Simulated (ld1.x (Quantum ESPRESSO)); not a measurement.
**Pseudopotential generation for As: TM, LDA (PZ)**

Aim: build the potential from the settings below, then test how well it stands in for the atom: other configurations, scattering, ghost states and the plane-wave cutoff that it needs.

The numbers are computed with ld1.x (Quantum ESPRESSO) 7.5 (LDA (PZ), scalar-relativistic, spin-unpolarised reference atom).

## Step 1: The design

Typed settings, in words:

```json
{"element": "arsenic (As, Z = 33)", "type": "norm-conserving Troullier–Martins (Kleinman–Bylander form)", "frozen core": "[Ar]", "valence charge": "15", "reference configuration": "3d10 4s2 4p3", "partial waves": "4p (bound): rc 2.34 bohr; 3d (bound): rc 1.02 bohr; 4s (bound): rc 1.38 bohr", "local potential": "the s channel", "core correction": "not asked for"}
```

The nodes and maxima of the atom's own shells, from an earlier all-electron run, set the scale for the radii.

All-electron outer shells of the reference configuration (LDA (PZ), scalar-relativistic, ld1.x):

| shell | level (eV) | outermost node (bohr) | outermost maximum (bohr) |
| --- | --- | --- | --- |
| 3s | -189.50 | 0.25 | 0.52 |
| 3p | -133.41 | 0.22 | 0.52 |
| 3d | -40.89 | – | 0.47 |
| 4s | -14.70 | 0.73 | 1.61 |
| 4p | -5.35 | 0.78 | 1.97 |

## Step 2: Generation

As.in

```
 &input
   title='As', zed=33., rel=1, dft='PZ', iswitch=3,
   config='[Ar] 3d10 4s2 4p3',
   nld=3, rlderiv=2.55, eminld=-5.0, emaxld=5.0, deld=0.02
 /
 &inputp
   pseudotype=2, tm=.true., lloc=0,
   nlcc=.false.,
   file_pseudopw='As.UPF', file_wfcaegen='ae.wfc', file_wfcncgen='nc.wfc', file_beta='beta', file_chi='chi'
 /
3
4P  2  1   3.00   0.00  2.34  2.34  0.0
3D  3  2  10.00   0.00  1.02  1.02  0.0
4S  1  0   2.00   0.00  1.38  1.38  0.0
 &test
   configts(1)='3d10 4s2 4p3'
 /
```

On the command line:

```
$ ld1.x < As.in > As.out
```

Output in As.out (without the banner and most projector matrices):

```text
     Program LD1 v.7.5
     --------------------------- All-electron run ----------------------------

     As
     scalar relativistic calculation

     atomic number is 33.00
     dft =PZ   lsd =0 sic =0 latt =0  beta=0.20 tr2=1.0E-14
     Exchange-correlation= PZ
                           (   1   1   0   0   0   0   0)
     mesh =1209 r(mesh) =  99.83237 a.u. xmin = -7.00 dx = 0.01250
     1 Ry =  13.60569312 eV, c = 137.03599908

     n l     nl                  e(Ry)          e(Ha)          e(eV)
     1 0     1S 1( 2.00)      -859.8456      -429.9228    -11698.7957
     2 0     2S 1( 2.00)      -109.0973       -54.5486     -1484.3438
     2 1     2P 1( 6.00)       -95.7674       -47.8837     -1302.9813
     3 0     3S 1( 2.00)       -13.9278        -6.9639      -189.4976
     3 1     3P 1( 6.00)        -9.8057        -4.9028      -133.4130
     3 2     3D 1(10.00)        -3.0056        -1.5028       -40.8935
     4 0     4S 1( 2.00)        -1.0806        -0.5403       -14.7027
     4 1     4P 1( 3.00)        -0.3930        -0.1965        -5.3475

     final scf error:  7.8E-15 reached in  28 iterations

     Etot =   -4515.501452 Ry,   -2257.750726 Ha,  -61436.527055 eV

     Ekin =    4600.780690 Ry,    2300.390345 Ha,   62596.810194 eV
     Encl =  -10890.482353 Ry,   -5445.241176 Ha, -148172.560854 eV
     Eh   =    1935.205793 Ry,     967.602896 Ha,   26329.816144 eV
     Exc  =    -161.005582 Ry,     -80.502791 Ha,   -2190.592539 eV

     normalization and overlap integrals

     s(1S/1S) =  1.000000  <r> =   0.0456  <r2> =    0.0028  r(max) =   0.0299
     s(2S/2S) =  1.000000  <r> =   0.2031  <r2> =    0.0486  r(max) =   0.1701
     s(2P/2P) =  1.000000  <r> =   0.1774  <r2> =    0.0385  r(max) =   0.1358
     s(3S/3S) =  1.000000  <r> =   0.5995  <r2> =    0.4144  r(max) =   0.5239
     s(3P/3P) =  1.000000  <r> =   0.6180  <r2> =    0.4492  r(max) =   0.5239
     s(3D/3D) =  1.000000  <r> =   0.6789  <r2> =    0.5836  r(max) =   0.4740
     s(4S/4S) =  1.000000  <r> =   1.9315  <r2> =    4.3058  r(max) =   1.6136
     s(4P/4P) =  1.000000  <r> =   2.5451  <r2> =    7.6983  r(max) =   1.9709

     ------------------------ End of All-electron run ------------------------

     --------------------- Generating NC pseudopotential ---------------------

      Generating local pot.: lloc=0, matching radius rcloc =   1.3800

      Wfc   4P  rcut= 2.348  Using Troullier-Martins method

      Wfc   3D  rcut= 1.029  Using Troullier-Martins method

     ------------------- End of pseudopotential generation -------------------

     [... the all-electron block is printed once more ...]


     Computing logarithmic derivative in   2.54661
     Computing logarithmic derivative in   2.54661
     Computing the partial wave expansion
       no projector for channel:   0
     R is outside the sphere for l=    1 j= 0.00
     R is outside the sphere for l=    2 j= 0.00

     ---------------------- Testing the pseudopotential ----------------------

     As
     scalar relativistic calculation

     atomic number is 33.00   valence charge is 15.00
     dft =PZ   lsd =0 sic =0 latt =0  beta=0.20 tr2=1.0E-14
     mesh =1209 r(mesh) =  99.83237 xmin = -7.00 dx = 0.01250

     n l     nl             e AE (Ry)        e PS (Ry)    De AE-PS (Ry)
     3 2     3D   1(10.00)       -3.00561       -3.00564        0.00003
     1 0     4S   1( 2.00)       -1.08063       -1.08063        0.00000
     2 1     4P   1( 3.00)       -0.39303       -0.39303        0.00000

     eps = 5.9E-15  iter = 10

     Etot =   -4515.501452 Ry,   -2257.750726 Ha,  -61436.527055 eV
     Etotps =  -217.648269 Ry,    -108.824134 Ha,   -2961.255553 eV

     Ekin =     275.571896 Ry,     137.785948 Ha,    3749.346648 eV
     Encl =    -340.957702 Ry,    -170.478851 Ha,   -4638.965868 eV
     Ehrt =     192.040856 Ry,      96.020428 Ha,    2612.848951 eV
     Ecxc =     -24.657390 Ry,     -12.328695 Ha,    -335.480877 eV
     Epseu=    -319.645928 Ry,    -159.822964 Ha,   -4349.004408 eV

     ---------------------- End of pseudopotential test ----------------------
```

Wall time 1.5 s (1 thread, shared host). This counts the later configuration tests of the new file too.

Partial waves on a coarse radial grid (AE all-electron, PS pseudo):

| r (bohr) | 4p AE | 4p PS | 4s AE | 4s PS |
| --- | --- | --- | --- | --- |
| 0.117 | 0.1692 | 0.0055 | 0.2211 | 0.0330 |
| 0.234 | -0.0393 | 0.0220 | 0.0218 | 0.0678 |
| 0.351 | -0.2375 | 0.0490 | -0.2990 | 0.1065 |
| 0.468 | -0.2829 | 0.0858 | -0.3782 | 0.1511 |
| 0.585 | -0.2147 | 0.1314 | -0.2633 | 0.2044 |
| 0.702 | -0.0910 | 0.1845 | -0.0606 | 0.2693 |
| 0.819 | 0.0493 | 0.2435 | 0.1580 | 0.3480 |
| 0.936 | 0.1847 | 0.3064 | 0.3550 | 0.4408 |
| 1.053 | 0.3052 | 0.3710 | 0.5156 | 0.5424 |
| 1.170 | 0.4067 | 0.4345 | 0.6363 | 0.6406 |
| 1.287 | 0.4888 | 0.4943 | 0.7199 | 0.7200 |
| 1.404 | 0.5527 | 0.5476 | 0.7714 | 0.7714 |
| 1.521 | 0.6002 | 0.5923 | 0.7965 | 0.7965 |
| 1.638 | 0.6334 | 0.6267 | 0.8008 | 0.8008 |
| 1.755 | 0.6545 | 0.6503 | 0.7890 | 0.7890 |
| 1.872 | 0.6654 | 0.6635 | 0.7654 | 0.7654 |
| 1.989 | 0.6680 | 0.6674 | 0.7334 | 0.7334 |
| 2.106 | 0.6639 | 0.6637 | 0.6957 | 0.6957 |
| 2.223 | 0.6543 | 0.6543 | 0.6546 | 0.6546 |
| 2.340 | 0.6404 | 0.6404 | 0.6118 | 0.6118 |
| 2.457 | 0.6233 | 0.6233 | 0.5685 | 0.5685 |
| 2.574 | 0.6037 | 0.6037 | 0.5257 | 0.5257 |
| 2.691 | 0.5824 | 0.5824 | 0.4841 | 0.4841 |
| 2.808 | 0.5598 | 0.5598 | 0.4442 | 0.4442 |
| 2.925 | 0.5364 | 0.5364 | 0.4064 | 0.4064 |
| 3.042 | 0.5126 | 0.5126 | 0.3707 | 0.3707 |

(Part 1 of 2 ends here.)
